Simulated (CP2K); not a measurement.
**BGePH5 (SMILES B[PH][GeH2]) at PM6**

What is the energy change on altering one bond length of BGePH5 at PM6? 

The calculation is run with CP2K 2026.2.

1 further run of the same task is left out (set aside as unsound or not needed).

## (1) The structure to begin with

BGePH5: 8 atoms, total charge 0, spin state doublet. As SMILES, `B[PH][GeH2]`. Geometry: a GFN2-xTB relaxation, a rough one for these elements and not checked as a minimum. This is one conformer, not always the lowest.

Bond lengths: B1–P2 1.838 Å, P2–Ge3 2.298 Å, B1–H4 1.170 Å, B1–H5 1.168 Å, P2–H6 1.388 Å, Ge3–H7 1.568 Å, Ge3–H8 1.563 Å. Angles: B1–P2–Ge3 110.6°, B1–P2–H6 103.5°, Ge3–P2–H6 102.5°, P2–B1–H4 118.0°, P2–B1–H5 121.1°, P2–Ge3–H7 100.9°, P2–Ge3–H8 99.9°, H4–B1–H5 120.7°, H7–Ge3–H8 96.7°.

## (2) Energy and forces at PM6

qs.inp reads:

```
&GLOBAL
   PROJECT_NAME qs
   RUN_TYPE ENERGY_FORCE
   PRINT_LEVEL MEDIUM
&END GLOBAL

&FORCE_EVAL
   METHOD QS
   &DFT
      CHARGE 0
      MULTIPLICITY 2
      UNRESTRICTED_KOHN_SHAM T
      &QS
         METHOD PM6
         EPS_DEFAULT 1.0E-10
         &SE
            &COULOMB
               CUTOFF [angstrom] 50
               RC_RANGE [angstrom] 0
            &END COULOMB
            &EXCHANGE
               CUTOFF [angstrom] 50
               RC_RANGE [angstrom] 0
            &END EXCHANGE
         &END SE
      &END QS
      &POISSON
         PERIODIC NONE
         POISSON_SOLVER ANALYTIC
      &END POISSON
      &SCF
         SCF_GUESS ATOMIC
         EPS_SCF 1.0E-07
         MAX_SCF 40
         &OT ON
            MINIMIZER DIIS
            PRECONDITIONER FULL_ALL
         &END OT
         &OUTER_SCF
            EPS_SCF 1.0E-07
            MAX_SCF 8
         &END OUTER_SCF
      &END SCF
      &PRINT
         &MOMENTS
            PERIODIC F
            REFERENCE COM
            MAX_MOMENT 1
         &END MOMENTS
         &MO_CUBES
            NLUMO 5
            NHOMO -1
            WRITE_CUBE F
         &END MO_CUBES
         &HIRSHFELD OFF
         &END HIRSHFELD
      &END PRINT
   &END DFT
   &SUBSYS
      &CELL
         ABC [angstrom] 20.1 20.4 18.5
         PERIODIC NONE
      &END CELL
      &COORD
         B     -1.261070     0.873250    -0.711930
         P     -0.065580     0.524960     0.640050
         Ge     1.347390    -1.187860     0.047370
         H     -1.906710    -0.014430    -1.116580
         H     -1.435260     1.962070    -1.096990
         H      0.776150     1.628100     0.621690
         H      2.156410    -1.378730     1.376970
         H      0.388670    -2.407360     0.239420
      &END COORD
      &TOPOLOGY
         &CENTER_COORDINATES
         &END CENTER_COORDINATES
      &END TOPOLOGY
   &END SUBSYS
   &PRINT
      &FORCES ON
      &END FORCES
   &END PRINT
&END FORCE_EVAL
```

The run is started by

```
$ OMP_NUM_THREADS=1 cp2k.psmp qs.inp > qs.out
```

Log:

```text
CP2K| version string:                                       CP2K version 2026.2
[...]
 GLOBAL| Method name                                                        CP2K
[...]
 GLOBAL| Run type                                                   ENERGY_FORCE
[...]
                             - Atoms:                                          8
[...]
                             - Spherical basis functions:                     22
[...]
 Number of electrons:                                                          9
[...]
     1 OT DIIS     0.15E+00    0.0     0.15145731        -9.7212979524 -9.72E+00
[...]
    18 OT DIIS     0.15E+00    0.0     0.00000003       -12.6650543472 -4.80E-12
  *** SCF run converged in    18 steps ***
  Core-core repulsion energy [eV]:                            611.41959559688451
  Core Hamiltonian energy [eV]:                              -519.39764675305173
  Two-electron integral energy [eV]:                         -873.31120849819376
  Electronic energy [eV]:                                    -956.05325100214873
  Total energy [eV]:                                         -344.63365540526411
  Atomic reference energy [eV]:                               346.45140849908057
  Heat of formation [kcal/mol]:                                41.91838548772252
[...]
 SE_DIPOLE| Moment [Debye]         -0.24685880      -0.08482791      -1.01161487
 SE_DIPOLE| Derivative [a.u.]       0.00000000       0.00000000       0.00000000
 *** WARNING in qs_scf_post_se.F:140 :: Printing of MO cube files not ***
 *** implemented for Semi-Empirical method.                           ***
 ENERGY| Total FORCE_EVAL ( QS ) energy [hartree]            -12.665054347180128
 FORCES| Atomic forces [hartree/bohr]
 FORCES|   Atom     x               y               z               |f|
 FORCES|      1 -3.98863190E-02  2.21837020E-03 -4.28139728E-02   5.85566040E-02
 FORCES|      2  4.77836673E-02 -4.55442467E-02  3.09531715E-02   7.29085461E-02
 FORCES|      3 -3.54143329E-02 -7.66103842E-03  5.16244038E-02   6.30709565E-02
 FORCES|      4 -6.87657023E-03 -7.18490364E-03 -7.11916383E-03   1.22308034E-02
 FORCES|      5 -3.45702045E-03  1.10366150E-02 -2.33791807E-03   1.17993103E-02
 FORCES|      6  2.25989654E-02  3.41580030E-02  8.05279734E-03   4.17412260E-02
 FORCES|      7  5.93972625E-03  7.09541446E-03 -2.06814633E-02   2.26571882E-02
 FORCES|      8  9.31188362E-03  5.88178607E-03 -1.76778546E-02   2.08281811E-02
 FORCES| Sum     5.55111512E-17 -1.11022302E-16  3.08780779E-16
 FORCES| Total atomic force                                       3.32795746E-16
[...]
```

Run time: 1.2 s. Hardware: 1 thread of Arm Neoverse V1, shared host.

## (3) The distorted shape

mol.inp reads:

```
&GLOBAL
 PROJECT_NAME mol
 RUN_TYPE ENERGY_FORCE
 PRINT_LEVEL MEDIUM
&END GLOBAL

&FORCE_EVAL
 METHOD Quickstep
 &DFT
  CHARGE 0
  MULTIPLICITY 2
  UKS T
  &QS
   METHOD PM6
   EPS_DEFAULT 1.0E-10
   &SE
    &COULOMB
     CUTOFF [angstrom] 50
     RC_RANGE [angstrom] 0
    &END COULOMB
    &EXCHANGE
     CUTOFF [angstrom] 50
     RC_RANGE [angstrom] 0
    &END EXCHANGE
   &END SE
  &END QS
  &POISSON
   PERIODIC NONE
   POISSON_SOLVER ANALYTIC
  &END POISSON
  &SCF
   SCF_GUESS ATOMIC
   EPS_SCF 1.0E-07
   MAX_SCF 40
   &OT ON
    MINIMIZER DIIS
    PRECONDITIONER FULL_ALL
   &END OT
   &OUTER_SCF
    EPS_SCF 1.0E-07
    MAX_SCF 8
   &END OUTER_SCF
  &END SCF
  &PRINT
   &MOMENTS
    PERIODIC F
    REFERENCE COM
    MAX_MOMENT 1
   &END MOMENTS
   &MO_CUBES
    NLUMO 5
    NHOMO -1
    WRITE_CUBE F
   &END MO_CUBES
   &HIRSHFELD OFF
   &END HIRSHFELD
  &END PRINT
 &END DFT
 &SUBSYS
  &CELL
   ABC [angstrom] 20.1 20.4 18.5
   PERIODIC NONE
  &END CELL
  &COORD
   B     -1.555663     0.487168    -0.705504
   P     -0.360173     0.138878     0.646476
   Ge     1.052797    -1.573942     0.053796
   H     -2.201303    -0.400512    -1.110154
   H     -1.729853     1.575988    -1.090564
   H      0.776150     1.628100     0.621690
   H      1.861817    -1.764812     1.383396
   H      0.094077    -2.793442     0.245846
  &END COORD
  &TOPOLOGY
   &CENTER_COORDINATES
   &END CENTER_COORDINATES
  &END TOPOLOGY
 &END SUBSYS
 &PRINT
  &FORCES ON
  &END FORCES
 &END PRINT
&END FORCE_EVAL
```

The run is started by

```
$ OMP_NUM_THREADS=1 cp2k.psmp mol.inp > mol.out
```

Log:

```text
CP2K| version string:                                       CP2K version 2026.2
[...]
 GLOBAL| Method name                                                        CP2K
[...]
 GLOBAL| Run type                                                   ENERGY_FORCE
[...]
                             - Atoms:                                          8
[...]
                             - Spherical basis functions:                     22
[...]
 Number of electrons:                                                          9
[...]
     1 OT DIIS     0.15E+00    0.0     0.14454497        -9.9084448486 -9.91E+00
[...]
    18 OT DIIS     0.15E+00    0.0     0.00000010       -12.6166927526 -2.02E-11
  *** SCF run converged in    18 steps ***
  Core-core repulsion energy [eV]:                            596.58069318532273
  Core Hamiltonian energy [eV]:                              -516.01075856255420
  Two-electron integral energy [eV]:                         -847.77520823023019
  Electronic energy [eV]:                                    -939.89836267766930
  Total energy [eV]:                                         -343.31766949234651
  Atomic reference energy [eV]:                               346.45140849908057
  Heat of formation [kcal/mol]:                                72.26574398307933
[...]
 SE_DIPOLE| Moment [Debye]         -0.30680226      -0.29138096      -0.95630102
 SE_DIPOLE| Derivative [a.u.]       0.00000000       0.00000000       0.00000000
 *** WARNING in qs_scf_post_se.F:140 :: Printing of MO cube files not ***
 *** implemented for Semi-Empirical method.                           ***
 ENERGY| Total FORCE_EVAL ( QS ) energy [hartree]            -12.616692752641688
 FORCES| Atomic forces [hartree/bohr]
 FORCES|   Atom     x               y               z               |f|
 FORCES|      1 -3.43697172E-02  5.23712514E-03 -4.04939648E-02   5.33710233E-02
 FORCES|      2  1.24638660E-01  5.65503004E-02  3.17687061E-02   1.40506166E-01
 FORCES|      3 -3.53632139E-02 -2.65397268E-03  5.18511202E-02   6.28183026E-02
 FORCES|      4 -7.07617851E-03 -7.46906304E-03 -6.48692733E-03   1.21630354E-02
 FORCES|      5 -3.68116100E-03  1.08655398E-02 -2.78088628E-03   1.18044157E-02
 FORCES|      6 -5.91549632E-02 -7.56089230E-02  4.20699524E-03   9.60922354E-02
 FORCES|      7  5.93523192E-03  6.92964447E-03 -2.06247863E-02   2.25527994E-02
 FORCES|      8  9.07134169E-03  6.14934876E-03 -1.74402569E-02   2.05977254E-02
 FORCES| Sum     6.93889390E-18  2.35922393E-16  1.38777878E-17
 FORCES| Total atomic force                                       2.36432055E-16
[...]
```

It took 1.2 s on 1 thread of Arm Neoverse V1, shared host.

## (4) Results

Level: PM6.

| quantity | value |
| --- | --- |
| first shape: total energy | -12.66505 Eh |
| first shape: dipole moment | 1.04 D |
| first shape: heat of formation at this unrelaxed shape | 41.9 kcal/mol |
| first shape: largest force on an atom | 3.749 eV/Å |
| distorted shape: total energy | -12.61669 Eh |
| distorted shape: dipole moment | 1.05 D |
| distorted shape: heat of formation at this unrelaxed shape | 72.3 kcal/mol |
| distorted shape: largest force on an atom | 7.225 eV/Å |
| energy change with the P2–H6 bond stretched from 1.388 to 1.873 Å | 1.316 eV |

**Reading.** With the P2–H6 bond stretched from 1.388 to 1.873 Å the energy rises by 1.32 eV (127 kJ/mol). The first shape isn't relaxed at this level, so the change isn't measured from a minimum. The largest force (first shape) is 3.75 eV/Å: the shape isn't a stationary point for this species at this level.
